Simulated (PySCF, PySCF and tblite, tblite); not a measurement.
# C₄H₈O₃S: a path driven as ring inversion, and NMR exchange, part 2 of 3

PySCF and tblite. Atoms count from 0. The steps go on from the part before.

### Step 13. Nudged elastic band, leg 5

What the job is given:

```
{"job": {"xc": "GFN2-xTB", "basis": "xTB", "kind": "neb"}, "charge": 0, "multiplicity": 1}
O     -2.273688    -0.951012     1.301416
S     -1.499193    -0.466155     0.194093
O     -2.121524    -0.468222    -1.104252
C      0.082455    -1.368377     0.077339
C      0.941780    -0.477775    -0.795473
C      1.364530     0.768158    -0.002740
O      0.430834     1.126106     1.001196
C     -0.871258     1.244641     0.550023
H      0.466428    -1.490290     1.084909
H     -0.129738    -2.330870    -0.377153
H      1.828421    -1.001316    -1.157149
H      0.339496    -0.193408    -1.661312
H      2.288642     0.581874     0.548939
H      1.524671     1.616285    -0.683583
H     -1.475298     1.658753     1.354087
H     -0.969137     1.831720    -0.368034
```

The program printed:

```text
image   E - E0 / eV
  0       0.0000
  1      -0.0124
  2       0.1995
  3       0.0381
  4       0.1576
  5       0.2429
  6      -0.0000
```

The run did not converge, so its numbers are no properties of the molecule.

### Step 14. Saddle search, leg 5

What the job is given:

```
{"job": {"xc": "GFN2-xTB", "basis": "xTB", "kind": "saddle"}, "charge": 0, "multiplicity": 1}
O     -2.200059    -0.910639     1.320986
S     -1.493571    -0.290290     0.235304
O     -2.237245    -0.027236    -0.969282
C     -0.087820    -1.390579    -0.199797
C      1.261459    -0.713417    -0.468924
C      1.200211     0.806560    -0.323769
O      0.597346     1.156080     0.914002
C     -0.768056     1.317468     0.794674
H     -0.033994    -2.086826     0.631023
H     -0.463746    -1.909744    -1.077527
H      1.993159    -1.087936     0.249378
H      1.618124    -0.958183    -1.470641
H      2.210490     1.224080    -0.304152
H      0.640424     1.254091    -1.152827
H     -1.179334     1.552324     1.774803
H     -1.057388     2.064247     0.046749
```

The program printed:

```text
step      E/eV     max force
  0    -763.46812   0.2783
  1    -763.48333   0.1239
  2    -763.49277   0.1725
  3    -763.50021   0.1787
  4    -763.50551   0.2156
  5    -763.50644   0.1176
  6    -763.50719   0.0483
  7    -763.50734   0.0201
  8    -763.50736   0.0046
  9    -763.50736   0.0017
lowest wavenumbers (cm-1): -78.2 82.9 254.1 281.8 292.3 328.2
```

Point group C1; 1 imaginary mode, 78i cm⁻¹, carried by C3, O2, O0, C4. It was not shown to link both ends.

### Step 15. Saddle search, leg 5

What the job is given:

```
{"job": {"xc": "GFN2-xTB", "basis": "xTB", "kind": "saddle"}, "charge": 0, "multiplicity": 1}
O     -2.078573    -0.997216     1.195989
S     -1.467242    -0.316214     0.087929
O     -2.303196     0.014008    -1.032129
C     -0.063339    -1.320095    -0.514533
C      1.197962    -0.672625     0.015457
C      1.234181     0.785828    -0.445419
O      0.496694     1.654513     0.388663
C     -0.777060     1.246988     0.792942
H     -0.217801    -2.333352    -0.154383
H     -0.112302    -1.289981    -1.600395
H      1.203023    -0.704618     1.107435
H      2.082948    -1.202622    -0.343050
H      2.248850     1.189207    -0.408183
H      0.867520     0.851971    -1.480658
H     -0.800909     1.084425     1.874225
H     -1.510756     2.009782     0.516109
```

The program printed:

```text
step      E/eV     max force
  0    -763.45796   0.0342
  1    -763.46709   0.1282
  2    -763.46021   0.0390
  3    -763.46399   0.0360
  4    -763.46927   0.0515
  5    -763.47438   0.0660
  6    -763.47923   0.0359
  7    -763.48486   0.0912
  8    -763.48171   0.0172
  9    -763.48491   0.0322
 10    -763.48783   0.0312
 11    -763.49143   0.0287
 12    -763.49518   0.0860
 13    -763.49324   0.0124
 14    -763.49543   0.0278
 15    -763.49739   0.0270
 16    -763.49982   0.0271
 17    -763.50186   0.0513
 18    -763.50399   0.0573
 19    -763.50542   0.1435
 20    -763.50392   0.0591
 21    -763.50450   0.0227
 22    -763.50528   0.0323
 23    -763.50621   0.0309
 24    -763.50705   0.0430
 25    -763.50731   0.0267
 26    -763.50736   0.0000
lowest wavenumbers (cm-1): -78.1 82.7 254.1 281.8 292.3 328.3
```

Point group C1; 1 imaginary mode, 78i cm⁻¹, carried by C3, O2, O0, C4. It was not shown to link both ends.

### Step 16. Shieldings, start: PBE0/pcSseg-1

What the job is given:

```
{"job": {"kind": "nmr", "xc": "PBE0", "basis": "pcSseg-1", "pop": false}, "charge": 0, "multiplicity": 1}
O     -2.409288    -0.864249     1.054074
S     -1.506710    -0.368308     0.049652
O     -1.982857    -0.278384    -1.300044
C      0.022611    -1.356894     0.063428
C      1.030508    -0.574703    -0.756386
C      1.318711     0.784193    -0.117167
O      0.208890     1.661104    -0.169457
C     -0.860585     1.265717     0.611594
H      0.311071    -1.471703     1.104966
H     -0.203760    -2.327479    -0.369792
H      1.963097    -1.134150    -0.860737
H      0.608630    -0.408039    -1.749336
H      1.641581     0.651524     0.926912
H      2.106201     1.302794    -0.668045
H     -0.601153     1.126230     1.668181
H     -1.654544     2.001291     0.500745
```

The program printed:

```text
coarse grid: 14192 points
cycle   1  E = -780.0497720081  dE =  1.939e+00  |g| = 1.225e+00  |ddm| = 3.788e+00
cycle   2  E = -779.3241860084  dE =  7.256e-01  |g| = 2.331e+00  |ddm| = 2.954e+00
cycle   3  E = -780.3128502902  dE = -9.887e-01  |g| = 1.974e-01  |ddm| = 2.157e+00
cycle   4  E = -780.3196436649  dE = -6.793e-03  |g| = 1.064e-01  |ddm| = 2.575e-01
cycle   5  E = -780.3217748882  dE = -2.131e-03  |g| = 2.618e-02  |ddm| = 8.749e-02
cycle   6  E = -780.3218926746  dE = -1.178e-04  |g| = 8.846e-03  |ddm| = 2.410e-02
cycle   7  E = -780.3219059442  dE = -1.327e-05  |g| = 3.148e-03  |ddm| = 8.547e-03
cycle   8  E = -780.3219076980  dE = -1.754e-06  |g| = 6.125e-04  |ddm| = 2.750e-03
final grid: 133184 points
cycle   9  E = -780.4044646823  dE = -3.420e-05  |g| = 1.435e-02  |ddm| = 3.405e-02
cycle  10  E = -780.4044115447  dE =  5.314e-05  |g| = 2.200e-02  |ddm| = 2.606e-02
cycle  11  E = -780.4045035245  dE = -9.198e-05  |g| = 2.544e-03  |ddm| = 1.695e-02
cycle  12  E = -780.4045047183  dE = -1.194e-06  |g| = 3.544e-04  |ddm| = 2.092e-03
cycle  13  E = -780.4045047363  dE = -1.790e-08  |g| = 1.794e-04  |ddm| = 4.001e-04
cycle  14  E = -780.4045047419  dE = -5.621e-09  |g| = 4.941e-05  |ddm| = 1.836e-04
cycle  15  E = -780.4045047423  dE = -4.256e-10  |g| = 1.893e-05  |ddm| = 5.340e-05
converged SCF energy = -780.4045047423

GIAO shielding tensors (ppm)
atom      isotropic    diamagn.    paramagn.     s11        s22        s33       span
  0 O      133.755     397.185    -263.430     77.858    102.938    220.469    142.611
  1 S      219.807    1050.707    -830.899     44.297    184.845    430.280    385.984
  2 O      148.849     400.400    -251.550    115.547    142.333    188.669     73.122
  3 C      125.977     256.794    -130.817    107.725    111.476    158.730     51.005
  4 C      158.400     251.254     -92.853    145.949    161.990    167.262     21.313
  5 C      113.797     246.097    -132.300     89.357    102.740    149.293     59.936
  6 O      273.209     395.650    -122.441    237.526    266.616    315.485     77.959
  7 C       92.620     253.406    -160.786     68.231     85.323    124.306     56.075
  8 H       28.952      32.480      -3.528     26.448     28.136     32.271      5.823
  9 H       28.561      30.400      -1.839     25.207     27.272     33.205      7.998
 10 H       29.958      30.226      -0.268     25.066     27.568     37.240     12.174
 11 H       28.988      31.386      -2.398     25.842     28.202     32.921      7.079
 12 H       28.267      30.573      -2.305     24.089     27.838     32.874      8.785
 13 H       27.476      28.965      -1.489     23.165     26.621     32.642      9.478
 14 H       27.313      31.000      -3.687     23.666     27.978     30.295      6.629
 15 H       26.953      28.501      -1.548     23.608     26.342     30.911      7.303
```

Wall time 27 s (1 thread of Intel Xeon Platinum 8488C, shared host); peak memory 0.89 GiB.

In short: HOMO -7.62 eV, LUMO 0.69 eV; dipole 5.03 D.

### Step 17. Shieldings, saddle of leg 1: PBE0/pcSseg-1

What the job is given:

```
{"job": {"kind": "nmr", "xc": "PBE0", "basis": "pcSseg-1", "pop": false}, "charge": 0, "multiplicity": 1}
O     -1.248545    -0.738937     1.861936
S     -1.343545    -0.439703     0.457467
O     -2.585860    -0.741355    -0.198907
C     -0.010366    -1.378444    -0.381961
C      1.207654    -0.523298    -0.719861
C      1.247541     0.748934     0.122939
O      0.219398     1.631284    -0.301675
C     -1.006937     1.373260     0.288704
H      0.226754    -2.156184     0.339877
H     -0.468504    -1.821934    -1.260679
H      2.123518    -1.097757    -0.569894
H      1.169964    -0.215817    -1.766849
H      1.144037     0.519602     1.189819
H      2.183248     1.287489    -0.045168
H     -1.066395     1.752715     1.316829
H     -1.791963     1.800145    -0.332577
```

The program printed:

```text
coarse grid: 14192 points
cycle   1  E = -780.0302978443  dE =  1.921e+00  |g| = 1.241e+00  |ddm| = 3.792e+00
cycle   2  E = -779.2824096453  dE =  7.479e-01  |g| = 2.365e+00  |ddm| = 2.876e+00
cycle   3  E = -780.2995598828  dE = -1.017e+00  |g| = 1.954e-01  |ddm| = 2.088e+00
cycle   4  E = -780.3061138025  dE = -6.554e-03  |g| = 1.090e-01  |ddm| = 2.594e-01
cycle   5  E = -780.3084120245  dE = -2.298e-03  |g| = 2.372e-02  |ddm| = 8.744e-02
cycle   6  E = -780.3085125270  dE = -1.005e-04  |g| = 6.841e-03  |ddm| = 2.113e-02
cycle   7  E = -780.3085208134  dE = -8.286e-06  |g| = 1.748e-03  |ddm| = 5.431e-03
final grid: 133184 points
cycle   8  E = -780.3905773089  dE = -2.390e-05  |g| = 1.450e-02  |ddm| = 2.809e-02
cycle   9  E = -780.3905223459  dE =  5.496e-05  |g| = 2.229e-02  |ddm| = 2.633e-02
cycle  10  E = -780.3906171962  dE = -9.485e-05  |g| = 2.611e-03  |ddm| = 1.682e-02
cycle  11  E = -780.3906184498  dE = -1.254e-06  |g| = 3.182e-04  |ddm| = 2.072e-03
cycle  12  E = -780.3906184617  dE = -1.194e-08  |g| = 2.007e-04  |ddm| = 3.946e-04
cycle  13  E = -780.3906184690  dE = -7.288e-09  |g| = 4.643e-05  |ddm| = 1.853e-04
cycle  14  E = -780.3906184693  dE = -3.279e-10  |g| = 1.979e-05  |ddm| = 4.667e-05
converged SCF energy = -780.3906184693

GIAO shielding tensors (ppm)
atom      isotropic    diamagn.    paramagn.     s11        s22        s33       span
  0 O       86.274     400.357    -314.083     46.512     69.890    142.419     95.907
  1 S      229.302    1050.360    -821.059     43.003    208.460    436.441    393.438
  2 O      104.230     397.532    -293.303     46.895     82.039    183.755    136.860
  3 C      120.278     255.004    -134.726     86.092     98.692    176.050     89.958
  4 C      161.883     248.266     -86.384    146.280    164.692    174.677     28.397
  5 C      120.351     248.913    -128.561     95.677    106.534    158.842     63.165
  6 O      292.253     396.164    -103.911    239.921    279.357    357.481    117.560
  7 C       81.818     250.348    -168.530     62.624     66.677    116.153     53.529
  8 H       28.065      30.806      -2.741     25.196     28.294     30.706      5.510
  9 H       27.995      30.806      -2.811     24.590     28.152     31.242      6.652
 10 H       29.772      29.780      -0.008     25.035     27.527     36.753     11.718
 11 H       29.275      30.456      -1.181     25.787     27.729     34.308      8.522
 12 H       27.589      31.533      -3.945     25.674     26.183     30.909      5.235
 13 H       27.668      29.301      -1.633     23.434     26.787     32.783      9.349
 14 H       26.537      29.530      -2.994     23.188     27.322     29.099      5.911
 15 H       26.407      29.221      -2.815     23.836     26.588     28.796      4.960
```

Run time: 33 s. Hardware: 1 thread of Intel Xeon Platinum 8488C, shared host; peak memory 0.84 GiB.

In short: HOMO -7.66 eV, LUMO 0.31 eV; dipole 4.41 D.

Orbitals, density, ELF and potential are computed afterwards from the orbital file.

Frontier orbitals at PBE0/pcSseg-1, with the share of their density that lies nearest to each atom:

```tsv
orbital	energy (eV)	lies on
HOMO	-7.66	O6 28 %; O2 19 %; O0 11 %
LUMO	0.31	S1 22 %; C7 13 %; C3 10 %
```

ELF in a plane through or near 7 of the atoms.

Ten even steps from ' ' (0.00) to '@' (1.00):
```
                                                        
                                                        
                                                        
                                    ::::..              
                    ....::..      ::++**++--..          
                  ..==++**++..  ::==######**==          
                  ..++==::==++====**######**==..        
          ::--::..--++::##--%%%%....++##**==--..        
        ==@@@@@@%%**%%@@##**%%**--++::==::..            
      ..**@@@@@@@@..::**==..::++**####--                
        ==@@@@@@%%--++##==..  ::%%@@##::..              
          --====--**@@%%++--..::++::--++--              
                ..**++  --##******==**%%##::            
              ++%%@@@@##++######==--##%%##--            
            ..@@@@@@@@%%::--####--..::++==..            
              %%@@@@@@==    ==++::                      
              ..==##++..      ..                        
                                                        
                                                        
                                                        
```
The map spans 10.1 Å across and 9.3 Å up, centred on the molecule. Atoms in the plane (x, y in Å): S1 (1.2, 0.9), C3 (-0.6, 1.3), C4 (-1.5, 0.1), C5 (-0.8, -1.2), C7 (1.4, -0.9), H10 (-2.4, 0.2), H13 (-1.5, -2.0).

On the surface of density 0.002 e/bohr³ the electrostatic potential runs from -1.76 V near O2 to 1.27 V near H10.

### Step 18. Shieldings, end: PBE0/pcSseg-1

What the job is given:

```
{"job": {"kind": "nmr", "xc": "PBE0", "basis": "pcSseg-1", "pop": false}, "charge": 0, "multiplicity": 1}
O     -1.292946    -0.945701     1.827870
S     -1.448619    -0.366852     0.518809
O     -2.769797    -0.342819    -0.042326
C     -0.285234    -1.192263    -0.619161
C      1.075792    -0.746771    -0.126718
C      1.298157     0.729214    -0.489344
O      0.089597     1.463998    -0.574261
C     -0.726785     1.343956     0.535743
H     -0.442971    -2.261585    -0.520841
H     -0.515241    -0.856418    -1.624999
H      1.087303    -0.879266     0.957518
H      1.877084    -1.354326    -0.550628
H      1.972520     1.202253     0.238624
H      1.736355     0.822931    -1.485432
H     -0.201418     1.473046     1.486771
H     -1.547407     2.050478     0.434923
```

The program printed:

```text
coarse grid: 14192 points
cycle   1  E = -780.0481152347  dE =  1.931e+00  |g| = 1.221e+00  |ddm| = 3.808e+00
cycle   2  E = -779.3440424461  dE =  7.041e-01  |g| = 2.304e+00  |ddm| = 2.889e+00
cycle   3  E = -780.3087718047  dE = -9.647e-01  |g| = 1.978e-01  |ddm| = 2.094e+00
cycle   4  E = -780.3156192098  dE = -6.847e-03  |g| = 1.057e-01  |ddm| = 2.627e-01
cycle   5  E = -780.3177417980  dE = -2.123e-03  |g| = 2.504e-02  |ddm| = 8.938e-02
cycle   6  E = -780.3178516665  dE = -1.099e-04  |g| = 7.913e-03  |ddm| = 2.369e-02
cycle   7  E = -780.3178618971  dE = -1.023e-05  |g| = 2.865e-03  |ddm| = 7.042e-03
cycle   8  E = -780.3178633374  dE = -1.440e-06  |g| = 6.697e-04  |ddm| = 2.593e-03
final grid: 133184 points
cycle   9  E = -780.4001023048  dE = -2.966e-05  |g| = 1.410e-02  |ddm| = 3.220e-02
cycle  10  E = -780.4000492104  dE =  5.309e-05  |g| = 2.181e-02  |ddm| = 2.623e-02
cycle  11  E = -780.4001399199  dE = -9.071e-05  |g| = 2.518e-03  |ddm| = 1.711e-02
cycle  12  E = -780.4001410703  dE = -1.150e-06  |g| = 3.386e-04  |ddm| = 2.037e-03
cycle  13  E = -780.4001410840  dE = -1.378e-08  |g| = 2.015e-04  |ddm| = 4.090e-04
cycle  14  E = -780.4001410912  dE = -7.184e-09  |g| = 4.687e-05  |ddm| = 1.922e-04
cycle  15  E = -780.4001410915  dE = -3.333e-10  |g| = 2.239e-05  |ddm| = 5.193e-05
converged SCF energy = -780.4001410915

GIAO shielding tensors (ppm)
atom      isotropic    diamagn.    paramagn.     s11        s22        s33       span
  0 O      138.220     400.007    -261.787     79.887    151.596    183.177    103.289
  1 S      183.729    1050.372    -866.643     44.268    184.722    322.197    277.928
  2 O      118.680     397.017    -278.337     70.571    108.374    177.095    106.524
  3 C      134.926     256.727    -121.801    111.836    121.321    171.620     59.784
  4 C      164.041     253.716     -89.674    152.557    165.467    174.100     21.544
  5 C      118.251     244.130    -125.879     92.697    100.831    161.224     68.528
  6 O      291.772     396.174    -104.403    251.663    285.373    338.279     86.616
  7 C       91.147     252.985    -161.838     69.950     81.175    122.317     52.367
  8 H       28.913      30.523      -1.610     25.348     27.629     33.762      8.413
  9 H       28.520      32.036      -3.515     26.066     26.948     32.548      6.482
 10 H       29.202      32.608      -3.407     25.761     28.015     33.829      8.068
 11 H       29.773      30.568      -0.796     25.232     27.123     36.963     11.731
 12 H       27.853      29.359      -1.506     23.154     27.102     33.305     10.151
 13 H       27.696      29.392      -1.696     22.608     26.785     33.695     11.087
 14 H       27.285      30.715      -3.430     24.257     27.265     30.333      6.075
 15 H       26.839      28.935      -2.096     23.737     26.427     30.351      6.614
```

Run time: 28 s. Hardware: 1 thread of Intel Xeon Platinum 8488C, shared host; peak memory 0.91 GiB.

Key values: HOMO -7.70 eV, LUMO 0.58 eV; dipole 4.87 D.

### Step 19. Single-point energy, minimum 1: PBE0/pcSseg-1

What the job is given:

```
{"job": {"kind": "sp", "xc": "PBE0", "basis": "pcSseg-1", "pop": false}, "charge": 0, "multiplicity": 1}
O     -2.307925    -0.931304     1.258791
S     -1.505717    -0.446375     0.171351
O     -2.105634    -0.420567    -1.137246
C      0.061917    -1.374575     0.069158
C      0.946282    -0.493006    -0.787659
C      1.378432     0.742116     0.017207
O      0.443234     1.102016     1.018923
C     -0.853212     1.248144     0.559770
H      0.430899    -1.508101     1.080854
H     -0.159928    -2.331200    -0.393099
H      1.828585    -1.029001    -1.141248
H      0.359212    -0.194698    -1.659128
H      2.297756     0.542315     0.572095
H      1.550827     1.593791    -0.655999
H     -1.457070     1.658830     1.365649
H     -0.934325     1.851061    -0.349603
```

The program printed:

```text
coarse grid: 14192 points
cycle   1  E = -780.0479347772  dE =  1.931e+00  |g| = 1.221e+00  |ddm| = 3.808e+00
cycle   2  E = -779.3442722897  dE =  7.037e-01  |g| = 2.304e+00  |ddm| = 2.890e+00
cycle   3  E = -780.3085609033  dE = -9.643e-01  |g| = 1.978e-01  |ddm| = 2.095e+00
cycle   4  E = -780.3154183444  dE = -6.857e-03  |g| = 1.055e-01  |ddm| = 2.627e-01
cycle   5  E = -780.3175356922  dE = -2.117e-03  |g| = 2.491e-02  |ddm| = 8.925e-02
cycle   6  E = -780.3176445506  dE = -1.089e-04  |g| = 7.804e-03  |ddm| = 2.353e-02
cycle   7  E = -780.3176545248  dE = -9.974e-06  |g| = 2.797e-03  |ddm| = 6.906e-03
final grid: 133184 points
cycle   8  E = -780.4000624654  dE = -2.660e-05  |g| = 1.501e-02  |ddm| = 3.142e-02
cycle   9  E = -780.3999937417  dE =  6.872e-05  |g| = 2.409e-02  |ddm| = 2.977e-02
cycle  10  E = -780.4001059983  dE = -1.123e-04  |g| = 2.881e-03  |ddm| = 1.936e-02
cycle  11  E = -780.4001075249  dE = -1.527e-06  |g| = 3.615e-04  |ddm| = 2.286e-03
cycle  12  E = -780.4001075408  dE = -1.584e-08  |g| = 2.358e-04  |ddm| = 4.922e-04
cycle  13  E = -780.4001075507  dE = -9.902e-09  |g| = 4.922e-05  |ddm| = 2.081e-04
cycle  14  E = -780.4001075510  dE = -3.538e-10  |g| = 2.103e-05  |ddm| = 5.208e-05
converged SCF energy = -780.4001075510
```

Wall time 13 s (1 thread of Intel Xeon Platinum 8488C, shared host); peak memory 0.64 GiB.

In short: HOMO -7.70 eV, LUMO 0.58 eV; dipole 4.86 D.

Single-point energy, minimum 2: PBE0/pcSseg-1:

What the job is given:

```
{"job": {"kind": "sp", "xc": "PBE0", "basis": "pcSseg-1", "pop": false}, "charge": 0, "multiplicity": 1}
O     -1.285757    -0.963158     1.824679
S     -1.444759    -0.373586     0.520814
O     -2.767598    -0.343622    -0.036108
C     -0.285718    -1.191032    -0.627289
C      1.077277    -0.750993    -0.135390
C      1.300164     0.727632    -0.486762
O      0.092161     1.464377    -0.562085
C     -0.721023     1.336261     0.549364
H     -0.444340    -2.260941    -0.537097
H     -0.518381    -0.846853    -1.629694
H      1.091918    -0.892262     0.947699
H      1.876622    -1.355959    -0.566619
H      1.977252     1.194055     0.242942
H      1.735438     0.828912    -1.483392
H     -0.192683     1.457142     1.499823
H     -1.541180     2.044437     0.456684
```

The program printed:

```text
coarse grid: 14192 points
cycle   1  E = -780.0480980514  dE =  1.931e+00  |g| = 1.221e+00  |ddm| = 3.808e+00
cycle   2  E = -779.3440706211  dE =  7.040e-01  |g| = 2.304e+00  |ddm| = 2.889e+00
cycle   3  E = -780.3087464514  dE = -9.647e-01  |g| = 1.978e-01  |ddm| = 2.094e+00
cycle   4  E = -780.3155935904  dE = -6.847e-03  |g| = 1.057e-01  |ddm| = 2.627e-01
cycle   5  E = -780.3177159848  dE = -2.122e-03  |g| = 2.504e-02  |ddm| = 8.937e-02
cycle   6  E = -780.3178258553  dE = -1.099e-04  |g| = 7.913e-03  |ddm| = 2.369e-02
cycle   7  E = -780.3178360866  dE = -1.023e-05  |g| = 2.866e-03  |ddm| = 7.043e-03
cycle   8  E = -780.3178375272  dE = -1.441e-06  |g| = 6.696e-04  |ddm| = 2.593e-03
final grid: 133184 points
cycle   9  E = -780.4001010464  dE = -2.961e-05  |g| = 1.410e-02  |ddm| = 3.218e-02
cycle  10  E = -780.4000478805  dE =  5.317e-05  |g| = 2.182e-02  |ddm| = 2.625e-02
cycle  11  E = -780.4001386919  dE = -9.081e-05  |g| = 2.517e-03  |ddm| = 1.711e-02
cycle  12  E = -780.4001398414  dE = -1.149e-06  |g| = 3.378e-04  |ddm| = 2.036e-03
cycle  13  E = -780.4001398550  dE = -1.368e-08  |g| = 2.013e-04  |ddm| = 4.086e-04
cycle  14  E = -780.4001398622  dE = -7.183e-09  |g| = 4.691e-05  |ddm| = 1.923e-04
cycle  15  E = -780.4001398626  dE = -3.351e-10  |g| = 2.239e-05  |ddm| = 5.192e-05
converged SCF energy = -780.4001398626
```

Wall time 14 s (1 thread of Intel Xeon Platinum 8488C, shared host); peak memory 0.67 GiB.

In short: HOMO -7.70 eV, LUMO 0.58 eV; dipole 4.87 D.

(Continued in part 3 of 3.)
